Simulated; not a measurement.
**CdAs2C (II-IV-V2 ordering on zincblende lattice): testing the settings of Wannier runs**

Which of these Wannier inputs for CdAs2C (II-IV-V2 ordering on zincblende lattice) end well? Each is run as it stands.

Method: plane waves, PAW; the settings change from run to run, as each input shows.

4 further runs of the same task are left out: 4 that didn't finish.

### Step 1. The structure to begin with

The structure is trigonal, space group R3m (No. 160). The conventional cell has a = 3.037 Å, b = 3.037 Å, c = 27.851 Å, α = 90.00°, β = 90.00°, γ = 120.00°. Around Cd (site symmetry 3m) lie 6 Cd at 3.04 Å and 1 As at 3.16 Å. C (site symmetry 3m) is surrounded by 4 As at 1.97 to 1.98 Å. As (site symmetry 3m) is surrounded by 1 C at 1.97 Å. As (site symmetry 3m) has 3 C at 1.98 Å as nearest neighbours.

Structure file:

```
Cd C As
1.0
     1.51834    0.87661    9.28383
    -1.51834    0.87661    9.28383
     0.00000   -1.75323    9.28383
Cd C As
1 1 2
Cartesian
  1.5183 0.8766 8.5482
  0.0000 0.0000 13.7470
  0.0000 0.0000 11.7748
  0.0000 0.0000 23.9540
```

The cell was relaxed beforehand with r2SCAN; those runs aren't shown.

### Step 2. Try 1

File input.yaml:

```yaml
crystal:
  lattice:
    - [1.5183411176, 0.876614653, 9.2838276052]
    - [-1.5183411176, 0.876614653, 9.2838276052]
    - [0.0, -1.7532293059, 9.2838276052]
  atoms:
    - { symbol: Cd, position: [0.9735878035, -0.0264121965, -0.0264121965] }
    - { symbol: C, position: [0.493581991, 0.493581991, 0.493581991] }
    - { symbol: As, position: [0.4227695777, 0.4227695777, 0.4227695777] }
    - { symbol: As, position: [0.8600606279, 0.8600606279, 0.8600606279] }
kpoints:
  mp_grid: { grid: [8, 8, 8] }
  band_path:
    path:
      - [[0.0, 0.0, 0.0], [-0.5, -0.5, -0.5], [-0.5, -0.1726105743817, -0.8273894256183]]
      - [[-0.1726105743817, 0.1726105743817, -0.5], [3.659936766151e-16, 4.013331730758e-16, -0.5], [0.0, 0.0, 0.0], [3.838055169669e-16, 0.3363052871908, -0.3363052871908]]
      - [[-0.3363052871908, 3.196055993558e-16, -0.6636947128092], [-0.5, 2.348175369059e-16, -0.5], [0.0, 0.0, 0.0]]
    npoints: 10
hamiltonian:
  xc: pbe
scf:
  occupations: { method: fermi_dirac, width: 0.02 }
  n_extra_bands: 16
output:
  forces: false
  stress: false
  eigenvalues: true
  wannier:
    kmesh: [6, 6, 6]
    projections:
      - { species: C, l: s, shell: 2 }
      - { species: C, l: p, shell: 2 }
      - { species: As, l: s, shell: 4 }
      - { species: As, l: p, shell: 4 }
      - { species: Cd, l: s, shell: 5 }
      - { species: Cd, l: p, shell: 5 }
    minimise: true
    write_hr: true
    conv_tol: 1.0e-08
    max_iter: 3000
    disentanglement: { window: [-12.71, 29.29], frozen_window: [5.29, 14.79] }
  write_density: true
  write_potential: true
  elf: true
  volumetric_format: npy
```

Started as:

```bash
dft run input.yaml --threads 4 --pin off --max-ram 3686MiB --backend cpu --events-out ev --progress --plain --runs-dir out
```

What it wrote:

```text
Warning: RAYON_NUM_THREADS=4 ignored (pool sized by the plan → 4); use --threads N
basis.fft_grid_basis auto: the FFT boxes are laid along the combinations [[1, -1, 0], [0, 1, 0], [0, -1, 1]] of the cell's own vectors, 3.037, 9.448 and 3.037 Å long. The dense box has 24×64×24 points. Along the cell's own vectors, as sized, it would have 64×64×64, 7.11 times as many. Of the 6 symmetry operations that the crystal satisfies within crystal.symmetry.tolerance (time reversal apart; of a slab, those that keep its plane) the dense box along the cell's own vectors carries 6, and the one as laid loses 4 of those. basis.fft_grid_basis: typed keeps the cell's own vectors: state it where this run's energies or levels are differenced outside the engine with another run's, or held beside a run that keeps those vectors. Those combinations have planes normal to reciprocal vector 3, as the cell's own vectors have. Each planar average written beside output.write_density, output.write_potential has a row for each plane of the box: 24. The volumetric files lie along those combinations, not along the cell's own vectors: a cube or XSF file states them, and fields.json those of NumPy files.
Cd: the file doesn't list 5p, so it is added from the neutral free atom; the dataset's partial waves leave at most 1.3e-2 of an orbital's norm unspanned inside its sphere
scf.n_extra_bands = 16 over 27 filled bands (N_el = 54.0): the run solves 43 bands
Engine: dft, aarch64-unknown-linux-gnu
Pseudopotentials: kind: paw
Pseudopotential: Cd, paw, valence charge 20, recommended cutoff 420 eV (normal), Cd.paw
Pseudopotential: C, paw, valence charge 4, recommended cutoff 420 eV (normal), C.paw
Pseudopotential: As, paw, valence charge 15, recommended cutoff 420 eV (normal), As.paw
Functional definition: PBE
  parameter kappa = 0.804
  parameter beta = 0.06672455060314922
  exchange = pbe_x(kappa = kappa, mu = beta*pi^2/3)
  correlation = pbe_c(beta = beta)
Crystal: 4 atoms, lattice volume = 74.141 Å³
Basis set: ecut = 420 eV, 1447 PW (Γ), FFT grids on a1−a2, a2, −a2+a3
Bands: 43, of which v1, the nominal top of the filled ones, is band 27 counted from 1 (26 counted from 0)
Symmetry: 6 space group operations
Space group: R3m (ITA 160), of the structure as read, at distance tolerance 4.2e-5 Å
k-points: 65 of 512 (time reversal used)
Non-local potential: Cd, projectors of the file, l = 0: 3, l = 1: 2, l = 2: 2, l = 3: 1
Non-local potential: C, projectors of the file, l = 0: 2, l = 1: 2, l = 2: 1
Non-local potential: As, projectors of the file, l = 0: 2, l = 1: 2, l = 2: 3, l = 3: 1
PAW form: soft (Blöchl's): semilocal exchange-correlation on the pseudo side does not see the compensation charge
PAW one-centre angular grid: Cd, 590 points (default); XC on 64 Gauss nodes
PAW one-centre angular grid: C, 110 points (default); XC on 64 Gauss nodes
PAW one-centre angular grid: As, 590 points (default); XC on 64 Gauss nodes
Initial density: superposition of atomic densities (neutral atoms: chi_scale 0, normalization atom), corrected by the library's trained network
Initial wavefunctions: pseudopotential atomic-orbital guess
Functional: x = pbe(κ = 0.804, μ = 0.2195149727645171), c = pbe(β = 0.06672455060314922)
SCF iter   1: F=—  HF=-18215.760537 eV  |F-HF|=—  |Δ(HF+E_count)|=         —  Δρ=3.82e-3  dr2=7.52e-2  ethr=1.77e-3  ⟨swp⟩=5.9  Hψ=11610  notcnv=0  defer=175
preconditioner: auto → Kerker (q_TF=auto, 2.588 Å⁻¹)  [metal: Δε(μ)=0.003 eV  Ē_g=15.936 eV  σ=0.020 eV  W_gap=0.04  n_scr=24 (ndim 8)  ℏωp=22.0 eV  f_vac=0.005  D(μ)=5.52/eV (n_scr^D=58)]
SCF iter   2: F=—  HF=-18215.755554 eV  |F-HF|=—  |Δ(HF+E_count)|=   4.98e-3  Δρ=2.39e-3  dr2=4.11e-2  ethr=1.39e-4  ⟨swp⟩=1.0  Hψ=3317  notcnv=0  defer=429
SCF iter   3: F=—  HF=-18215.750365 eV  |F-HF|=—  |Δ(HF+E_count)|=   5.19e-3  Δρ=8.13e-4  dr2=2.22e-3  ethr=7.60e-5  ⟨swp⟩=2.0  Hψ=2681  notcnv=0  defer=575
SCF iter   4: F=—  HF=-18215.750038 eV  |F-HF|=—  |Δ(HF+E_count)|=   3.26e-4  Δρ=6.06e-4  dr2=7.80e-4  ethr=4.10e-6  ⟨swp⟩=2.0  Hψ=3805  notcnv=0  defer=591
SCF iter   5: F=—  HF=-18215.749998 eV  |F-HF|=—  |Δ(HF+E_count)|=   3.98e-5  Δρ=2.75e-4  dr2=3.87e-4  ethr=1.44e-6  ⟨swp⟩=1.1  Hψ=2359  notcnv=0  defer=591
SCF iter   6: F=—  HF=-18215.749953 eV  |F-HF|=—  |Δ(HF+E_count)|=   4.50e-5  Δρ=9.77e-5  dr2=4.52e-5  ethr=7.18e-7  ⟨swp⟩=1.8  Hψ=2753  notcnv=0  defer=591
SCF iter   7: F=—  HF=-18215.749943 eV  |F-HF|=—  |Δ(HF+E_count)|=   9.97e-6  Δρ=3.36e-5  dr2=6.83e-6  ethr=8.38e-8  ⟨swp⟩=1.8  Hψ=2700  notcnv=0  defer=591
SCF iter   8: F=—  HF=-18215.749943 eV  |F-HF|=—  |Δ(HF+E_count)|=   2.61e-7  Δρ=1.84e-5  dr2=1.12e-6  ethr=1.26e-8  ⟨swp⟩=2.0  Hψ=2997  notcnv=0  defer=591
SCF iter   9: F=—  HF=-18215.749943 eV  |F-HF|=—  |Δ(HF+E_count)|=   2.89e-7  Δρ=7.32e-6  dr2=2.50e-7  ethr=2.07e-9  ⟨swp⟩=2.0  Hψ=3663  notcnv=0  defer=591
SCF iter  10: F=-18215.749943 eV  HF=-18215.749943 eV  |F-HF|=1.14e-8  |Δ(HF+E_count)|=   2.13e-8  Δρ=3.18e-6  dr2=1.90e-8  ethr=1.85e-10  ⟨swp⟩=7.8  Hψ=10734  notcnv=0
SCF 1 converged in 10 iterations: F = -18215.749943 eV  dr2 = 1.90e-8
NSCF: frozen V_eff on 73 k-points
NSCF: frozen V_eff on 34 k-points
the Wannier pass solved 34 of the 216 points of its mesh, and has the states at the others by symmetry: states obtained by the crystal's operations at points that were solved too leave a residual of 4.82e-13 eV (read by the count's bands and the next), within 5.56e-6 eV
NSCF: frozen V_eff on 34 k-points
the Wannier pass solved 34 of the 216 points of its mesh, and has the states at the others by symmetry: states obtained by the crystal's operations at points that were solved too leave a residual of 4.77e-13 eV (read by the count's bands and the next), within 5.56e-6 eV
SCF converged after 10 iterations
Free energy (F): -18215.749943 eV
Harris-Foulkes:  -18215.749943 eV  (|F-HF|=1.14e-8)
Internal energy: -18215.743294 eV  (E = F + TS)
E sigma→0 (E₀):  -18215.746619 eV
Entropy (-TS):   -0.006648 eV (-1.662 meV/atom)
Fermi energy:    11.835019 eV
--- Per-component energies (eV) ---
  E_band       = -896.148658
  E_kinetic    = 798.703263
  E_local      = -6762.155010  (includes V_loc(G=0)·N_el)
  E_nonlocal   = -1281.049870
  E_hartree    = 3434.594367
  E_xc         = -383.276138
  E_vxc        = -439.750640  (∫ρ·V_xc dr)
  E_paw        = -7851.645041  (= ΣΔE_a)
  E_vpaw       = -81.088537  (= ΣTr[D̂ρ^β])
  E_aug_tail   = 0.000035  (compensation charges beyond the density's cutoff)
  E_ewald      = -6170.914902
  E_smearing   = -0.006648  (= −TS)
  E_closure    = 0.000000  (closes the sum)
  Σ components = -18215.749943   (vs F -18215.749943, Δ=0.00e0)
--- Band table (eV; the first three rows and the last of 65) ---
  k-point 0: bands = ["-91.3962", "-52.4602", "-52.4191", "-52.4191", "-25.4137", "-25.4137", "-25.2920", "-25.2920", "-25.2785", "-24.6592", "-24.6572", "-24.6572", "-24.6302", "-24.6302", "-6.2377", "-1.9680", "2.0647", "2.5350", "2.5350", "2.8125", "3.0750", "3.0750", "5.9535", "7.3713", "9.2825", "9.2825", "13.2889", "14.6243", "15.5193", "15.5193", "15.5313", "16.7886", "16.7886", "21.3281", "22.9028", "23.5569", "23.5569", "24.7732", "24.9932", "24.9932", "25.5441", "26.5532", "26.8451"]
  k-point 1: bands = ["-91.3958", "-52.4596", "-52.4250", "-52.4206", "-25.4145", "-25.4086", "-25.2946", "-25.2927", "-25.2752", "-24.6590", "-24.6554", "-24.6530", "-24.6320", "-24.6306", "-5.9439", "-1.6907", "2.1778", "2.4904", "2.6577", "2.9568", "3.0548", "3.0917", "6.1593", "7.5684", "7.8355", "8.8326", "13.0749", "14.3155", "15.0247", "15.3815", "15.8383", "16.4377", "16.8730", "21.1486", "21.7919", "23.1656", "23.6158", "23.8547", "24.0675", "25.1567", "25.4040", "25.7618", "26.2658"]
  k-point 2: bands = ["-91.3947", "-52.4581", "-52.4392", "-52.4243", "-25.4167", "-25.3962", "-25.3006", "-25.2942", "-25.2673", "-24.6617", "-24.6478", "-24.6428", "-24.6363", "-24.6317", "-5.0776", "-0.9073", "2.1812", "2.6017", "2.7050", "2.9668", "3.0064", "3.6058", "5.1941", "7.0179", "7.9765", "8.3001", "10.8276", "13.2437", "14.4410", "14.5255", "16.2712", "17.3188", "17.4384", "19.0474", "20.1282", "20.7622", "21.5888", "23.2594", "24.4938", "24.7610", "24.7775", "25.6527", "26.2855"]
  k-point 64: bands = ["-91.3962", "-52.4602", "-52.4191", "-52.4191", "-25.4137", "-25.4137", "-25.2920", "-25.2920", "-25.2785", "-24.6592", "-24.6572", "-24.6572", "-24.6302", "-24.6302", "-6.2371", "-1.9821", "2.0762", "2.5350", "2.5350", "3.0750", "3.0750", "3.1284", "4.8217", "9.1357", "9.2827", "9.2827", "11.3589", "14.5662", "15.5153", "15.5153", "16.7929", "16.7929", "16.8681", "22.0411", "22.8832", "23.4703", "23.6439", "23.6439", "24.9400", "24.9400", "25.4666", "26.1056", "26.5803"]
Wannier search: line search 1 of at most 3000: gauge-dependent spread (as the search counts it) 9.9478659 Å², largest recent change 4.0e0 Å² and fall left 2.2e-2 Å² against conv_tol 1.0e-8 Å², 0 stops escaped
Error: MLWF gauge products (tight-binding model / AHC scan) refused: disentanglement did not converge (10000 iterations: Ω_I 20.949797 Å², its fractional change at most 3.371e-9 over the stop's window, against a conv_tol of 1e-10) — raise output.wannier.disentanglement.mix (β = 1.0 is wannier90's bcc-Fe tutorial18 setting) or try other windows
```

Run time: 76 s. Hardware: 4 threads of Arm Neoverse V1, shared host; peak memory 0.74 GiB.

The run did not converge. The last message names the cause.

### Step 3. Try 2

input.yaml, as its differences from that of step 2:

```diff
@@ -22,3 +22,3 @@
   occupations: { method: fermi_dirac, width: 0.02 }
-  n_extra_bands: 16
+  n_extra_bands: 6
 output:
@@ -29,9 +29,3 @@
     kmesh: [6, 6, 6]
-    projections:
-      - { species: C, l: s, shell: 2 }
-      - { species: C, l: p, shell: 2 }
-      - { species: As, l: s, shell: 4 }
-      - { species: As, l: p, shell: 4 }
-      - { species: Cd, l: s, shell: 5 }
-      - { species: Cd, l: p, shell: 5 }
+    projections: [{ species: Cd, l: f }]
     minimise: true
@@ -39,7 +33,2 @@
     conv_tol: 1.0e-08
-    max_iter: 3000
-    disentanglement: { window: [-12.71, 29.29], frozen_window: [5.29, 14.79] }
-  write_density: true
-  write_potential: true
-  elf: true
-  volumetric_format: npy
+    max_iter: 1000
```

Started as:

```bash
dft run input.yaml --threads 4 --pin off --max-ram 3686MiB --backend cpu --events-out ev --progress --plain --runs-dir out
```

What it wrote:

```text
Error: inconsistent input (output.wannier.projections): the file of Cd doesn't list 4f, and it can't be added: PBE doesn't bind the shell 4f of the free atom, whose level lies at +1.10 eV. Type an atom or ion with it (hamiltonian.pseudopotentials.projection_atoms), take another file or name another shell
```

Wall time 0.08 s (4 threads of Arm Neoverse V1, shared host); peak memory 0.079 GiB.

Diagnosis: The program refused the input. F orbitals are asked of an element that binds none here. Cure: project on valence shells.

[end of part 1 of 2]
